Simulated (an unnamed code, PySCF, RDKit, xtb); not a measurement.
# Isomers of C5H7NS, a sample narrowed down, part 2 of 2

A sample of isomers of C5H7NS is drawn. Aim: find which of them has the lowest free energy at 298.15 K, then its properties. The sample is small against all isomers, and the most stable one of this formula need not be in it.

xtb, the unnamed code and PySCF; isolated molecules. Earlier steps stand in the parts before.

### Step 12. Free energies and the winner

Energies in kcal/mol from c118a; G adds the thermal terms to the CCSD(T)/def2-SVP + MP2/def2-TZVPP - MP2/def2-SVP energy. The columns left of the relaxed level are at the tight-binding geometries.

```tsv
label	SMILES	spin	GFN2-xTB	HF/STO-3G	r2SCAN-D4/def2-SVP	PBE0-D3(BJ)/def2-SVP	HF/def2-SVP	MP2/def2-SVP	CCSD(T)/def2-SVP + MP2/def2-TZVPP - MP2/def2-SVP	G	share at equilibrium	T1
c118a	CCc1cnsc1	singlet	0.0	0.0	0.0	0.0	0.0	0.0	0.0	0.0	100.0 %	0.013
c817a	N#CCC[C@@H]1CS1	singlet	28.4	12.8	16.3	14.7	0.9	8.2	12.0	10.6	< 0.1 %	0.011
c339a	N=CC1=CCCS1	singlet	26.3	20.0	16.8	15.1	9.0	18.0	16.7	15.6	< 0.1 %	0.012
```

Lowest found: c118a, `CCc1cnsc1`, a singlet. Bond lengths: C1–C2 1.526 Å, C2–C3 1.500 Å, C3–C4 1.430 Å, C3–C5 1.375 Å, C4–N6 1.311 Å, C5–S7 1.709 Å, N6–S7 1.656 Å, C1–H8 1.101 Å, C1–H9 1.101 Å, C1–H10 1.101 Å, C2–H11 1.103 Å, C2–H12 1.101 Å, C4–H13 1.096 Å, C5–H14 1.091 Å. Some angles: C1–C2–C3 113.0°, C2–C3–C4 124.8°, C2–C3–C5 126.4°, C4–C3–C5 108.7°, C3–C4–N6 117.5°, C3–C5–S7 109.7°, C4–N6–S7 109.1°, C5–S7–N6 94.9°, C1–C2–H11 109.5°, C1–C2–H12 109.8°.

```xyz
14

C    -1.5067   -0.0253    1.1532
C    -0.3774    0.5907    0.3313
C    -0.0336   -0.2130   -0.8872
C    -0.8096   -0.2485   -2.0875
C     1.0374   -1.0638   -1.0282
N    -0.3926   -1.0303   -3.0541
S     0.9934   -1.7968   -2.5719
H    -2.4257   -0.1270    0.5555
H    -1.7426    0.5954    2.0310
H    -1.2323   -1.0302    1.5086
H    -0.6616    1.6098    0.0195
H     0.5217    0.7028    0.9570
H    -1.7196    0.3401   -2.2471
H     1.8251   -1.2717   -0.3031
```

### Step 13. Density, orbitals and dipole (PBE0/def2-SVPD)

Input file input.yaml:

```yaml
crystal:
  periodic: [false, false, false]
  atoms:
    - {symbol: C, position_ang: [-1.506652, -0.025296, 1.153232]}
    - {symbol: C, position_ang: [-0.377444, 0.590675, 0.331291]}
    - {symbol: C, position_ang: [-0.033562, -0.212959, -0.887195]}
    - {symbol: C, position_ang: [-0.809578, -0.248510, -2.087462]}
    - {symbol: C, position_ang: [1.037418, -1.063795, -1.028164]}
    - {symbol: "N", position_ang: [-0.392601, -1.030260, -3.054063]}
    - {symbol: S, position_ang: [0.993436, -1.796818, -2.571890]}
    - {symbol: H, position_ang: [-2.425714, -0.126961, 0.555510]}
    - {symbol: H, position_ang: [-1.742566, 0.595392, 2.031020]}
    - {symbol: H, position_ang: [-1.232314, -1.030215, 1.508596]}
    - {symbol: H, position_ang: [-0.661638, 1.609844, 0.019462]}
    - {symbol: H, position_ang: [0.521739, 0.702789, 0.957048]}
    - {symbol: H, position_ang: [-1.719613, 0.340138, -2.247146]}
    - {symbol: H, position_ang: [1.825092, -1.271693, -0.303080]}
basis:
  gaussian: {orbitals: def2-SVPD}
hamiltonian: {xc: {name: PBE0}}
output: {forces: true, orbitals: {seedname: orbitals}}
```

On the command line:

```console
$ dft run input.yaml --threads 4 --pin off --max-ram 7830MiB --events-out events.jsonl --progress --plain --runs-dir runs
```

Log, cut to the lines that bear on the results:

```text
Warning: RAYON_NUM_THREADS=4 ignored (pool sized by the plan → 4); use --threads N
Functional definition: PBE0
  name "PBE0"
[...]
1743 factors; their error is unknown
[...]
mean field -17604.51754557 eV, -646.9540870290 hartree, gradient 2.6e-5 eV, S^2 0.000000; 0 other end points of the search recorded, 0 dependent functions left out
[...]
reference -17604.51759043 eV, -646.9540886776 hartree; 30, 30 occupied and 173, 173 virtual orbitals, 1743 factors
[...]
Atom 9 at    -1.232314    -1.030215     1.508596 Å, force    -0.007363     0.048392    -0.017431 eV/Å
Atom 10 at    -0.661638     1.609844     0.019462 Å, force     0.010078    -0.035865     0.022149 eV/Å
Atom 11 at     0.521739     0.702789     0.957048 Å, force    -0.044215    -0.001162    -0.025254 eV/Å
Atom 12 at    -1.719613     0.340138    -2.247146 Å, force     0.058039    -0.037428     0.010588 eV/Å
Atom 13 at     1.825092    -1.271693    -0.303080 Å, force    -0.033819     0.004483    -0.049767 eV/Å
Dipole moment:     0.083569     0.195584     0.570800 e Å
```

Wall time 5.4 s (4 threads of Arm Neoverse V1, shared host); peak memory 0.65 GiB.

### Step 14. Electronic excitations (TD-PBE0/def2-SVPD)

An in-house driver calls PySCF's response routines at TD-PBE0/def2-SVPD; it has no typed input.

Log:

```text
coarse grid: 12456 points
cycle   1  E = -646.8520828705  dE =  9.922e-01  |g| = 3.387e-01  |ddm| = 6.286e+00
cycle   2  E = -646.8287257224  dE =  2.336e-02  |g| = 4.581e-01  |ddm| = 1.563e+00
cycle   3  E = -646.8817690194  dE = -5.304e-02  |g| = 1.074e-01  |ddm| = 1.118e+00
cycle   4  E = -646.8843165802  dE = -2.548e-03  |g| = 4.321e-02  |ddm| = 2.745e-01
cycle   5  E = -646.8847720078  dE = -4.554e-04  |g| = 1.344e-02  |ddm| = 1.169e-01
cycle   6  E = -646.8848156078  dE = -4.360e-05  |g| = 6.223e-03  |ddm| = 3.570e-02
cycle   7  E = -646.8848249368  dE = -9.329e-06  |g| = 1.237e-03  |ddm| = 1.092e-02
final grid: 116384 points
cycle   8  E = -646.9541228613  dE = -2.205e-05  |g| = 9.392e-03  |ddm| = 1.424e-01
cycle   9  E = -646.9540939075  dE =  2.895e-05  |g| = 1.390e-02  |ddm| = 4.115e-02
cycle  10  E = -646.9541449526  dE = -5.105e-05  |g| = 1.672e-03  |ddm| = 2.722e-02
cycle  11  E = -646.9541457104  dE = -7.578e-07  |g| = 3.517e-04  |ddm| = 3.998e-03
cycle  12  E = -646.9541457389  dE = -2.854e-08  |g| = 1.528e-04  |ddm| = 9.595e-04
cycle  13  E = -646.9541457444  dE = -5.494e-09  |g| = 5.542e-05  |ddm| = 3.816e-04
cycle  14  E = -646.9541457450  dE = -5.848e-10  |g| = 2.262e-05  |ddm| = 1.169e-04
converged SCF energy = -646.9541457450

Static polarisability (au): isotropic 82.257, principal 60.390 80.449 105.934

Singlet excitations
state   eV       nm        f      main configurations
  1   5.5458    223.6   0.12637   H->L 0.92
  2   5.6693    218.7   0.00241   H-2->L 0.97
  3   6.0553    204.8   0.00058   H->L+1 0.88
  4   6.2598    198.1   0.04738   H-1->L 0.91
  5   6.6298    187.0   0.00254   H-1->L+1 0.86, H-1->L+2 0.08
  6   6.8398    181.3   0.03824   H->L+2 0.82
  7   7.1264    174.0   0.01875   H-2->L+1 0.77, H->L+3 0.08
  8   7.3100    169.6   0.04817   H->L+3 0.40, H->L+4 0.32, H-3->L 0.16

Triplet excitations (Tamm-Dancoff, eV): 4.0280 4.2279 4.9585
```

The roots found:

```tsv
excited state	energy (eV)	strength
1	5.546	0.1264
2	5.669	0.0024
3	6.055	0.0006
4	6.260	0.0474
5	6.630	0.0025
6	6.840	0.0382
7	7.126	0.0187
8	7.310	0.0482
```

### Step 15. NMR shieldings (GIAO PBE0/pcSseg-1)

An in-house driver calls PySCF's response routines at GIAO PBE0/pcSseg-1; it has no typed input.

Log:

```text
coarse grid: 12456 points
cycle   1  E = -647.1132559070  dE =  1.055e+00  |g| = 3.560e-01  |ddm| = 3.591e+00
cycle   2  E = -647.0919513943  dE =  2.130e-02  |g| = 4.651e-01  |ddm| = 8.666e-01
cycle   3  E = -647.1444005819  dE = -5.245e-02  |g| = 1.089e-01  |ddm| = 5.346e-01
cycle   4  E = -647.1469029180  dE = -2.502e-03  |g| = 4.461e-02  |ddm| = 1.328e-01
cycle   5  E = -647.1473824129  dE = -4.795e-04  |g| = 1.280e-02  |ddm| = 5.723e-02
cycle   6  E = -647.1474187628  dE = -3.635e-05  |g| = 6.318e-03  |ddm| = 1.988e-02
cycle   7  E = -647.1474280731  dE = -9.310e-06  |g| = 1.261e-03  |ddm| = 5.964e-03
final grid: 116384 points
cycle   8  E = -647.1903662866  dE = -2.176e-05  |g| = 9.376e-03  |ddm| = 2.941e-02
cycle   9  E = -647.1903423060  dE =  2.398e-05  |g| = 1.349e-02  |ddm| = 2.116e-02
cycle  10  E = -647.1903871879  dE = -4.488e-05  |g| = 1.483e-03  |ddm| = 1.411e-02
cycle  11  E = -647.1903877611  dE = -5.732e-07  |g| = 3.406e-04  |ddm| = 1.761e-03
cycle  12  E = -647.1903877867  dE = -2.560e-08  |g| = 1.459e-04  |ddm| = 4.630e-04
cycle  13  E = -647.1903877916  dE = -4.935e-09  |g| = 5.303e-05  |ddm| = 1.703e-04
cycle  14  E = -647.1903877921  dE = -5.070e-10  |g| = 2.216e-05  |ddm| = 5.634e-05
converged SCF energy = -647.1903877921

GIAO shielding tensors (ppm)
atom      isotropic    diamagn.    paramagn.     s11        s22        s33       span
  0 C      164.386     246.680     -82.294    152.919    156.185    184.056     31.137
  1 C      160.426     243.595     -83.168    146.963    161.785    172.531     25.567
  2 C       38.881     257.565    -218.684    -33.075     14.596    135.121    168.196
  3 C       22.261     250.311    -228.050    -62.735     18.231    111.287    174.022
  4 C       33.002     254.121    -221.119    -64.054     28.098    134.962    199.017
  5 N      -90.170     330.105    -420.275   -337.923   -145.433    212.846    550.769
  6 S       97.680    1056.962    -959.281    -85.245    179.748    198.538    283.783
  7 H       30.042      29.506       0.535     25.450     29.253     35.421      9.971
  8 H       29.928      28.472       1.456     25.885     26.510     37.388     11.503
  9 H       30.185      29.733       0.452     26.019     29.231     35.305      9.286
 10 H       28.556      30.116      -1.560     24.509     27.078     34.081      9.572
 11 H       28.641      31.082      -2.441     23.405     28.613     33.904     10.498
 12 H       22.909      29.735      -6.826     19.535     23.146     26.046      6.511
 13 H       23.255      31.527      -8.271     21.530     22.437     25.799      4.269
```

Isotropic shieldings, averaged over atoms that the bond graph makes equivalent (absolute, not shifts):

```tsv
atoms	shielding (ppm)
C1	164.4
C2	160.4
C3	38.9
C4	22.3
C5	33.0
N6	-90.2
S7	97.7
H8, H9, H10	30.05
H11, H12	28.60
H13	22.91
H14	23.26
```

### Step 16. The cation at the same geometry (PBE0/def2-SVPD)

Input file input.yaml:

```yaml
crystal:
  periodic: [false, false, false]
  atoms:
    - symbol: C
      position_ang: [-1.506652, -0.025296, 1.153232]
    - symbol: C
      position_ang: [-0.377444, 0.590675, 0.331291]
    - symbol: C
      position_ang: [-0.033562, -0.212959, -0.887195]
    - symbol: C
      position_ang: [-0.809578, -0.248510, -2.087462]
    - symbol: C
      position_ang: [1.037418, -1.063795, -1.028164]
    - symbol: N
      position_ang: [-0.392601, -1.030260, -3.054063]
    - symbol: S
      position_ang: [0.993436, -1.796818, -2.571890]
    - symbol: H
      position_ang: [-2.425714, -0.126961, 0.555510]
    - symbol: H
      position_ang: [-1.742566, 0.595392, 2.031020]
    - symbol: H
      position_ang: [-1.232314, -1.030215, 1.508596]
    - symbol: H
      position_ang: [-0.661638, 1.609844, 0.019462]
    - symbol: H
      position_ang: [0.521739, 0.702789, 0.957048]
    - symbol: H
      position_ang: [-1.719613, 0.340138, -2.247146]
    - symbol: H
      position_ang: [1.825092, -1.271693, -0.303080]
basis:
  gaussian:
    orbitals: def2-SVPD
total_charge: 1
magnetization:
  spin_polarized: true
  initial_magnetization: 1
hamiltonian:
  xc: pbe0
```

On the command line:

```console
$ dft run input.yaml --threads 4 --pin off --max-ram 7830MiB --events-out events.jsonl --progress --plain --runs-dir runs
```

Log, cut to the lines that bear on the results:

```text
Warning: RAYON_NUM_THREADS=4 ignored (pool sized by the plan → 4); use --threads N
[... 2 set-up lines as earlier in the session ...]
[...]
1743 factors; their error is unknown
[...]
mean field -17595.31531937 eV, -646.6159114539 hartree, gradient 3.1e-5 eV, S^2 0.766316; 4 other end points of the search recorded, 0 dependent functions left out
reference -17595.31536990 eV, -646.6159133106 hartree; 30, 29 occupied and 173, 174 virtual orbitals, 1743 factors
Total energy: -17595.31536990 eV, -646.6159133106 hartree
```

Run time: 12 s. Hardware: 4 threads of Arm Neoverse V1, shared host; peak memory 0.82 GiB.

Difference from the parent: 9.20 eV.

### Step 17. The anion at the same geometry (PBE0/def2-SVPD)

input.yaml, as its differences from that of step 16:

```diff
@@ -1 +1,3 @@
+basis:
+  gaussian: {orbitals: def2-SVPD}
 crystal:
@@ -31,10 +33,5 @@
       position_ang: [1.825092, -1.271693, -0.303080]
-basis:
-  gaussian:
-    orbitals: def2-SVPD
-total_charge: 1
-magnetization:
-  spin_polarized: true
-  initial_magnetization: 1
-hamiltonian:
-  xc: pbe0
+magnetization: {spin_polarized: true, initial_magnetization: 1}
+total_charge: -1
+hamiltonian: {xc: pbe0}
+scf: {lower_state_search: "off"}
```

On the command line:

```console
$ dft run input.yaml --threads 4 --pin off --max-ram 7830MiB --events-out events.jsonl --progress --plain --runs-dir runs
```

Log, cut to the lines that bear on the results:

```text
Warning: RAYON_NUM_THREADS=4 ignored (pool sized by the plan → 4); use --threads N
[... 2 set-up lines as earlier in the session ...]
[...]
1743 factors; their error is unknown
[...]
mean field -17603.62968236 eV, -646.9214586578 hartree, gradient 5.3e-6 eV, S^2 0.761894; 0 other end points of the search recorded, 0 dependent functions left out
reference -17603.62972935 eV, -646.9214603848 hartree; 31, 30 occupied and 172, 173 virtual orbitals, 1743 factors
Total energy: -17603.62972935 eV, -646.9214603848 hartree
Checks for a lower state left out: stability, starts, cluster_reference, orbital_swaps, neighbouring_geometries, increment
```

It took 5.7 s on 4 threads of Arm Neoverse V1, shared host; peak memory 0.74 GiB.

Parent less the species with the added electron: -0.89 eV. The extra electron isn't bound at this geometry, so the number measures the basis, not the molecule.

### Step 18. The triplet at the same geometry (PBE0/def2-SVPD)

Input file input.yaml:

```yaml
crystal:
  periodic: [false, false, false]
  atoms:
    - {symbol: C, position_ang: [-1.506652, -0.025296, 1.153232]}
    - {symbol: C, position_ang: [-0.377444, 0.590675, 0.331291]}
    - {symbol: C, position_ang: [-0.033562, -0.212959, -0.887195]}
    - {symbol: C, position_ang: [-0.809578, -0.248510, -2.087462]}
    - {symbol: C, position_ang: [1.037418, -1.063795, -1.028164]}
    - {symbol: N, position_ang: [-0.392601, -1.030260, -3.054063]}
    - {symbol: S, position_ang: [0.993436, -1.796818, -2.571890]}
    - {symbol: H, position_ang: [-2.425714, -0.126961, 0.555510]}
    - {symbol: H, position_ang: [-1.742566, 0.595392, 2.031020]}
    - {symbol: H, position_ang: [-1.232314, -1.030215, 1.508596]}
    - {symbol: H, position_ang: [-0.661638, 1.609844, 0.019462]}
    - {symbol: H, position_ang: [0.521739, 0.702789, 0.957048]}
    - {symbol: H, position_ang: [-1.719613, 0.340138, -2.247146]}
    - {symbol: H, position_ang: [1.825092, -1.271693, -0.303080]}
basis:
  gaussian: {orbitals: def2-SVPD}
hamiltonian: {xc: pbe0}
magnetization: {spin_polarized: true, initial_magnetization: 2}
```

On the command line:

```console
$ dft run input.yaml --threads 4 --pin off --max-ram 7830MiB --events-out events.jsonl --progress --plain --runs-dir runs
```

Log, cut to the lines that bear on the results:

```text
Warning: RAYON_NUM_THREADS=4 ignored (pool sized by the plan → 4); use --threads N
[... 2 set-up lines as earlier in the session ...]
[...]
1743 factors; their error is unknown
[...]
mean field -17600.53157390 eV, -646.8076052721 hartree, gradient 1.9e-5 eV, S^2 2.032098; 4 other end points of the search recorded, 0 dependent functions left out
reference -17600.53161829 eV, -646.8076069033 hartree; 31, 29 occupied and 172, 174 virtual orbitals, 1743 factors
Total energy: -17600.53161829 eV, -646.8076069033 hartree
```

Wall time 15 s (4 threads of Arm Neoverse V1, shared host); peak memory 0.86 GiB.

It lies 3.99 eV above the singlet.

### Step 19. What came out

This closing draws on all 2 parts.

```
                                           quantity                                                                     value
                             lowest structure found                                                        CCc1cnsc1, singlet
                                      next finalist                       N#CCC[C@@H]1CS1, singlet, 10.6 kcal/mol higher in G
          share at equilibrium, among the finalists                                                                   100.0 %
                                             funnel  32 starts, 32 minima at GFN2-xTB, 10 screening runs, 4 relaxed, 3 ranked
                     dipole moment (PBE0/def2-SVPD)                                                                    2.93 D
                       HOMO energy (PBE0/def2-SVPD)                                                                  -7.27 eV
                       LUMO energy (PBE0/def2-SVPD)                                                                  -0.93 eV
                     HOMO–LUMO gap (PBE0/def2-SVPD)                                                                   6.34 eV
              lowest excitation (TD-PBE0/def2-SVPD)                                                       5.55 eV (f = 0.126)
lowest triplet excitation, same level, Tamm-Dancoff                                                                   4.03 eV
                         vertical ionisation energy                                                                   9.20 eV
                         vertical electron affinity                        -0.89 eV (unbound: the value depends on the basis)
                      vertical triplet less singlet                                                                  +3.99 eV
```

What this shows: The lowest structure found is `CCc1cnsc1`. Among the finalists first place is clear (10.6 kcal/mol); structures outside the list aren't covered. GFN2-xTB, r2SCAN-D4/def2-SVP, PBE0-D3(BJ)/def2-SVP, HF/def2-SVP and MP2/def2-SVP already put its bonding pattern lowest among the structures in one piece; HF/STO-3G favours the singlet N#CCC1CSC1 (c218a, not a finalist). One minimum inside the window was never screened. The search is not exhaustive (a finite list of starts, one conformer a finalist), so a lower isomer can't be ruled out. Only 14 drawn patterns were tried, so whole families of isomers are missing, and the result ranks this sample alone.
